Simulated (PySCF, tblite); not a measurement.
**C6H8BrFSi: geometry, infrared bands and NMR shifts**

Wanted: the infrared bands and NMR shifts of C6H8BrFSi (`C=CC1=C[C@@H](Br)[Si@H](F)C1`), by calculation.

Programs: tblite 0.8.0 and PySCF 2.14.0, with density-fitted response routines of our own. Each step states its level of theory. These are calculated values for one molecule in the gas phase, unless marked as measured. Atoms are numbered from 0 throughout.

### Step 1. The starting structure

17 atoms, charge 0, multiplicity 1; geometry from: force field or distance geometry start.

Bonds of the start (Å): C0–C1 1.34, C1–C2 1.46, C2–C3 1.36, C3–C4 1.51, C4–Br5 1.94, C4–Si6 1.87, Si6–F7 1.60, Si6–C8 1.91, C8–C2 1.52, C0–H9 1.10, C0–H10 1.08, C1–H11 1.08, C3–H12 1.08, C4–H13 1.10, Si6–H14 1.49, C8–H15 1.11, C8–H16 1.09.

### Step 2. Geometry optimisation with GFN2-xTB

Job settings and geometry (Å):

```
{"job": {"kind": "relax", "xc": "GFN2-xTB", "basis": "xTB"}, "charge": 0, "multiplicity": 1}
C     -2.623300    -1.193200    -0.080500
C     -1.933200    -0.077100    -0.349200
C     -0.517500     0.113700    -0.034200
C      0.108400     1.278000    -0.345500
C      1.573800     1.394900     0.011700
Br     1.767100     2.852900     1.275600
Si     2.054300    -0.234000     0.795800
F      3.052800    -1.049000    -0.155800
C      0.298400    -0.976300     0.640100
H     -3.687900    -1.245600    -0.340100
H     -2.203800    -2.067100     0.392400
H     -2.451700     0.744600    -0.817200
H     -0.397300     2.102200    -0.815900
H      2.178500     1.636100    -0.880000
H      2.544800    -0.186700     2.206400
H     -0.101800    -1.202900     1.646400
H      0.331300    -1.878400     0.033200
```

The run is started by

```bash
$ OMP_NUM_THREADS=1 python probes_run.py task.json out
```

One launch serves the whole session: the jobs run in the order shown.

The log of the run:

```text
step      E/eV     max force
  0    -747.60326    1.531
  1    -747.68765    0.706
  2    -747.71760    0.359
  3    -747.73390    0.326
  4    -747.74695    0.268
  5    -747.75469    0.253
  6    -747.76414    0.298
  7    -747.77210    0.227
  8    -747.77627    0.147
  9    -747.77766    0.099
 10    -747.77850    0.074
 11    -747.77920    0.065
 12    -747.77969    0.068
 13    -747.78008    0.059
 14    -747.78046    0.057
 15    -747.78083    0.059
 16    -747.78112    0.034
 17    -747.78128    0.029
 18    -747.78138    0.025
 19    -747.78146    0.033
 20    -747.78155    0.027
 21    -747.78162    0.022
 22    -747.78168    0.017
 23    -747.78173    0.024
 24    -747.78178    0.026
 25    -747.78185    0.020
 26    -747.78191    0.023
 27    -747.78196    0.019
 28    -747.78201    0.018
 29    -747.78208    0.020
 30    -747.78215    0.019
 31    -747.78221    0.020
 32    -747.78227    0.020
 33    -747.78232    0.020
 34    -747.78237    0.016
 35    -747.78240    0.014
 36    -747.78244    0.017
 37    -747.78250    0.027
 38    -747.78259    0.034
 39    -747.78271    0.028
 40    -747.78284    0.030
 41    -747.78296    0.030
 42    -747.78309    0.029
 43    -747.78323    0.036
 44    -747.78338    0.030
 45    -747.78352    0.033
 46    -747.78367    0.029
 47    -747.78385    0.035
 48    -747.78406    0.038
 49    -747.78421    0.027
 50    -747.78430    0.023
 51    -747.78436    0.018
 52    -747.78442    0.019
 53    -747.78447    0.018
 54    -747.78451    0.017
 55    -747.78455    0.017
 56    -747.78459    0.017
 57    -747.78462    0.012
 58    -747.78464    0.011
 59    -747.78466    0.015
 60    -747.78469    0.018
 61    -747.78473    0.020
 62    -747.78479    0.023
 63    -747.78485    0.019
 64    -747.78490    0.021
 65    -747.78494    0.019
 66    -747.78498    0.015
 67    -747.78502    0.014
 68    -747.78505    0.010
 69    -747.78506    0.010
```

Relaxation path: (not every step is listed)

```csv
step,energy from step 0 (eV),largest force (eV/Å)
0,0.0000,1.5306
1,-0.0844,0.7065
2,-0.1143,0.3594
3,-0.1306,0.3258
4,-0.1437,0.2681
5,-0.1514,0.2531
6,-0.1609,0.2984
7,-0.1688,0.2271
8,-0.1730,0.1471
13,-0.1768,0.0592
18,-0.1781,0.0252
23,-0.1785,0.0245
28,-0.1788,0.0177
33,-0.1791,0.0202
38,-0.1793,0.0336
43,-0.1800,0.0356
48,-0.1808,0.0381
53,-0.1812,0.0175
58,-0.1814,0.0112
63,-0.1816,0.0192
64,-0.1816,0.0208
65,-0.1817,0.0195
66,-0.1817,0.0153
67,-0.1818,0.0144
68,-0.1818,0.0102
69,-0.1818,0.0099
```

Close pairs (by a distance rule), those that changed most:

```csv
bond,before (Å),after (Å),change (Å)
C4–Br5,1.939,2.006,+0.067
Si6–H14,1.494,1.446,-0.048
C4–Si6,1.871,1.909,+0.039
C3–C4,1.513,1.482,-0.031
C0–H9,1.097,1.076,-0.021
C2–C3,1.358,1.340,-0.018
Si6–F7,1.602,1.619,+0.016
C8–H15,1.106,1.091,-0.016
```

The end geometry stands in the next job.

### Step 3. Harmonic vibrations with GFN2-xTB

Job settings and geometry (Å):

```
{"job": {"kind": "ir", "xc": "GFN2-xTB", "basis": "xTB"}, "charge": 0, "multiplicity": 1}
C     -2.615427    -1.189406    -0.085341
C     -1.909112    -0.101339    -0.375456
C     -0.515727     0.113384    -0.038617
C      0.129595     1.239491    -0.373357
C      1.548417     1.397367     0.023064
Br     1.682192     2.847634     1.402120
Si     2.039242    -0.278803     0.794652
F      3.003456    -1.058790    -0.245347
C      0.265026    -0.947458     0.702261
H     -3.651973    -1.272938    -0.362889
H     -2.195906    -2.032882     0.435998
H     -2.383709     0.716610    -0.902835
H     -0.359256     2.050920    -0.892960
H      2.173409     1.770635    -0.786360
H      2.761823    -0.231660     2.046814
H     -0.188817    -1.116771     1.679284
H      0.209769    -1.893963     0.162338
```

The log of the run:

```text
mode    cm-1     km/mol
  1      40.8      2.40
  2      71.0      0.74
  3     122.1      3.62
  4     123.7      3.90
  5     151.4      6.99
  6     201.5      5.65
  7     237.3      7.08
  8     271.2      4.62
  9     383.1      6.35
 10     399.9     13.11
 11     491.6      6.94
 12     554.0     26.24
 13     567.5     65.70
 14     583.8     20.79
 15     637.9     63.44
 16     651.5     19.65
 17     734.8     13.61
 18     769.2     24.05
 19     788.7    111.78
 20     827.2    128.41
 21     842.8     92.58
 22     873.8     26.02
 23     890.9     15.75
 24    1007.4     12.80
 25    1008.2      8.29
 26    1037.1      7.28
 27    1088.4      5.14
 28    1135.5     13.22
 29    1155.8     18.73
 30    1187.0     30.36
 31    1224.4     10.23
 32    1298.8      9.28
 33    1315.4     12.23
 34    1410.7      0.62
 35    1448.3      7.75
 36    1642.6     10.77
 37    1663.6      1.78
 38    2420.3    199.48
 39    2972.1     20.03
 40    2975.8      6.25
 41    2992.0      6.33
 42    3053.6     26.39
 43    3079.3     22.72
 44    3111.4     13.25
 45    3135.2     43.43
```

Hardware: 1 thread of Arm Neoverse V1, shared host.

The strongest bands and the atoms that carry them (share of the mass-weighted mode):

```csv
cm⁻¹,km/mol,atoms
568,65.7,"H14 46 %, C1 11 %, C3 10 %"
638,63.4,H14 66 %
789,111.8,"C8 29 %, H16 21 %, Si6 19 %"
827,128.4,"H12 26 %, Si6 22 %, F7 17 %, C8 10 %"
843,92.6,"H12 35 %, Si6 19 %, C3 12 %, C8 11 %"
1187,30.4,"C4 23 %, H13 17 %, H15 16 %, H16 13 %"
2420,199.5,H14 97 %
3135,43.4,"H9 52 %, H10 37 %"
```

### Step 4. Shielding tensors: PBE0/pcSseg-1

Same as in step 3 but for these lines:

```diff
@@ -1,2 +1,2 @@
-{"job": {"kind": "ir", "xc": "GFN2-xTB", "basis": "xTB"}, "charge": 0, "multiplicity": 1}
+{"job": {"kind": "nmr", "xc": "PBE0", "basis": "pcSseg-1"}, "charge": 0, "multiplicity": 1}
 C     -2.615427    -1.189406    -0.085341
```

Method: GIAO PBE0/pcSseg-1 NMR shielding, non-relativistic, gas phase.

The log of the run:

```text
coarse grid: 69904 points
cycle   1  E = -3195.7829923152  dE = -7.353e-02  |g| = 9.057e-01  |ddm| = 4.042e+00
cycle   2  E = -3195.7337947620  dE =  4.920e-02  |g| = 9.261e-01  |ddm| = 1.192e+00
cycle   3  E = -3195.8561390757  dE = -1.223e-01  |g| = 2.382e-01  |ddm| = 8.480e-01
cycle   4  E = -3195.8641168492  dE = -7.978e-03  |g| = 5.785e-02  |ddm| = 1.919e-01
cycle   5  E = -3195.8646927017  dE = -5.759e-04  |g| = 2.335e-02  |ddm| = 6.762e-02
cycle   6  E = -3195.8648304209  dE = -1.377e-04  |g| = 6.353e-03  |ddm| = 2.733e-02
cycle   7  E = -3195.8648409946  dE = -1.057e-05  |g| = 1.233e-03  |ddm| = 7.500e-03
cycle   8  E = -3195.8648413433  dE = -3.487e-07  |g| = 5.323e-04  |ddm| = 1.831e-03
final grid: 146832 points
cycle   9  E = -3195.8648147413  dE =  3.065e-08  |g| = 7.846e-04  |ddm| = 2.171e-03
cycle  10  E = -3195.8648145307  dE =  2.106e-07  |g| = 1.209e-03  |ddm| = 1.815e-03
cycle  11  E = -3195.8648148903  dE = -3.596e-07  |g| = 1.013e-04  |ddm| = 1.094e-03
cycle  12  E = -3195.8648148930  dE = -2.700e-09  |g| = 1.676e-05  |ddm| = 1.107e-04
cycle  13  E = -3195.8648148930  dE = -5.957e-11  |g| = 5.166e-06  |ddm| = 2.202e-05
converged SCF energy = -3195.8648148930

GIAO shielding tensors (ppm)
atom      isotropic    diamagn.    paramagn.     s11        s22        s33       span
  0 C       61.559     255.226    -193.666    -44.940     60.502    169.115    214.055
  1 C       42.431     250.761    -208.330    -70.611     48.467    149.437    220.048
  2 C       35.387     261.420    -226.033    -64.679     35.892    134.948    199.627
  3 C       44.132     253.215    -209.083    -49.213     52.953    128.656    177.869
  4 C      136.692     253.675    -116.983    108.291    143.452    158.333     50.042
  5 Br    2155.985    3122.420    -966.434   1467.102   1990.072   3010.782   1543.680
  6 Si     313.986     876.367    -562.381    286.261    322.724    332.972     46.712
  7 F      362.029     466.681    -104.652    333.985    372.312    379.789     45.804
  8 C      168.428     254.101     -85.673    158.799    168.315    178.170     19.371
  9 H       26.057      27.824      -1.767     24.261     24.813     29.098      4.837
 10 H       26.096      32.544      -6.448     22.853     24.313     31.120      8.267
 11 H       24.832      31.520      -6.688     22.493     23.190     28.814      6.322
 12 H       25.471      33.757      -8.285     22.445     25.056     28.913      6.467
 13 H       27.247      29.597      -2.350     21.189     26.729     33.823     12.633
 14 H       26.076      27.246      -1.170     22.323     25.453     30.454      8.131
 15 H       29.965      30.933      -0.968     25.881     28.041     35.973     10.091
 16 H       30.002      31.806      -1.805     25.062     28.513     36.429     11.367
```

Wall time 56 s (1 thread of Arm Neoverse V1, shared host); peak memory 0.98 GiB.

The references, computed at this level on geometries of the same kind, shield at (ppm): 1H TMS 31.72, 13C TMS 186.9, 29Si TMS 349.2, 19F CFCl3 170.9, 79Br HBr 2622. Their shielding less the atom's gives the shift. The references are single molecules in the gas phase, so shifts against H2O, NH3, PH3, H3PO4 or CFCl3 are not on the usual liquid scales and can be off by tens of ppm.

```csv
atoms,environment,σ (ppm),δ (ppm),δ scaled to CDCl3
C2,fully substituted alkene carbon,35.4,151.5,146.0
C1,alkene CH,42.4,144.5,139.1
C3,alkene CH,44.1,142.8,137.5
C0,terminal =CH2 carbon,61.6,125.4,120.4
C4,allylic sp3 CH bonded to Br and Si,136.7,50.2,32.3
C8,allylic sp3 CH2 bonded to Si,168.4,18.5,16.1
H11,hydrogen on an alkene CH,24.83,6.88,6.60
H12,hydrogen on an alkene CH,25.47,6.25,5.99
H9,hydrogen on a terminal =CH2 carbon,26.06,5.66,5.44
H14,"hydrogen on a silicon bonded to 2 C, F, in a 5-membered ring",26.08,5.64,–
H10,hydrogen on a terminal =CH2 carbon,26.10,5.62,5.41
H13,hydrogen on an allylic sp3 CH bonded to Br and Si,27.25,4.47,4.32
H15,hydrogen on an allylic sp3 CH2 bonded to Si,29.96,1.75,1.76
H16,hydrogen on an allylic sp3 CH2 bonded to Si,30.00,1.72,1.72
Br5,bromine bonded to C,2156,466,–
Si6,"silicon bonded to 2 C, F, H, in a 5-membered ring",314.0,35.2,–
F7,fluorine bonded to Si,362.0,-191.1,–
```

The scaled column applies a straight-line fit of computed shieldings to shifts measured in CDCl3, with any fitted terms for Cl, Br or S neighbours, and one for carbons that bear F (root-mean-square error 0.16 ppm for H, 1.9 ppm for C).

The run also stored atomic charges by several schemes (e):

```csv
atoms,Mulliken,IAO,Hirshfeld,ESP fit
C0,-0.12,-0.31,-0.09,-0.27
C1,-0.13,-0.14,-0.04,-0.34
C2,-0.26,0.03,0.01,0.29
C3,0.03,-0.16,-0.06,-0.21
C4,-0.49,-0.43,-0.10,-0.44
Br5,-0.16,-0.10,-0.07,-0.11
Si6,1.17,1.23,0.45,0.67
F7,-0.42,-0.53,-0.21,-0.30
C8,-0.47,-0.58,-0.16,-0.39
```

Mayer bond orders: C0–C1 1.92, C1–C2 1.12, C2–C3 1.70, C3–C4 1.04, C4–Br5 0.94, C4–Si6 0.79, Si6–F7 0.95, Si6–C8 0.88, C8–C2 1.05.

Ring of atoms C2, C3, C4, Si6, C8: NICS(0) -1.2, NICS(1) -2.9, NICS(1)zz -0.7 ppm (means of both faces).

### Step 5. Outcome

```
                                 quantity                                               value
strongest single infrared mode (GFN2-xTB)                               2420 cm⁻¹, 199 km/mol
             zero-point energy (GFN2-xTB)                                       75.2 kcal/mol
   13C shifts against TMS (PBE0/pcSseg-1)          151.5, 144.5, 142.8, 125.4, 50.2, 18.5 ppm
    1H shifts against TMS (PBE0/pcSseg-1)  6.88, 6.25, 5.66, 5.64, 5.62, 4.47, 1.75, 1.72 ppm
  79Br shifts against HBr (PBE0/pcSseg-1)                                             466 ppm
  29Si shifts against TMS (PBE0/pcSseg-1)                                            35.2 ppm
 19F shifts against CFCl3 (PBE0/pcSseg-1)                                          -191.1 ppm
```

**Reading.** Relaxing lowered the energy by 0.182 eV in 69 steps; the close pair that moved most is C4–Br5, from 1.939 to 2.006 Å. No mode is imaginary among the 45: a minimum at this level. The strongest single mode, at 2420 cm⁻¹, moves mainly H14. Unscaled tight-binding wavenumbers are off by several per cent, some by more. Its intensities can rank the bands wrongly. C4 stands next to heavy halogen, whose spin-orbit shielding this run leaves out, so the computed shift lies too far downfield, most of all for carbon beside Br or I. At PBE0/pcSseg-1: The largest span, 1544 ppm, is at Br5, where the paramagnetic term is -966 ppm. Spin-orbit coupling is left out, which matters for shieldings and couplings at and beside the heavy atoms.
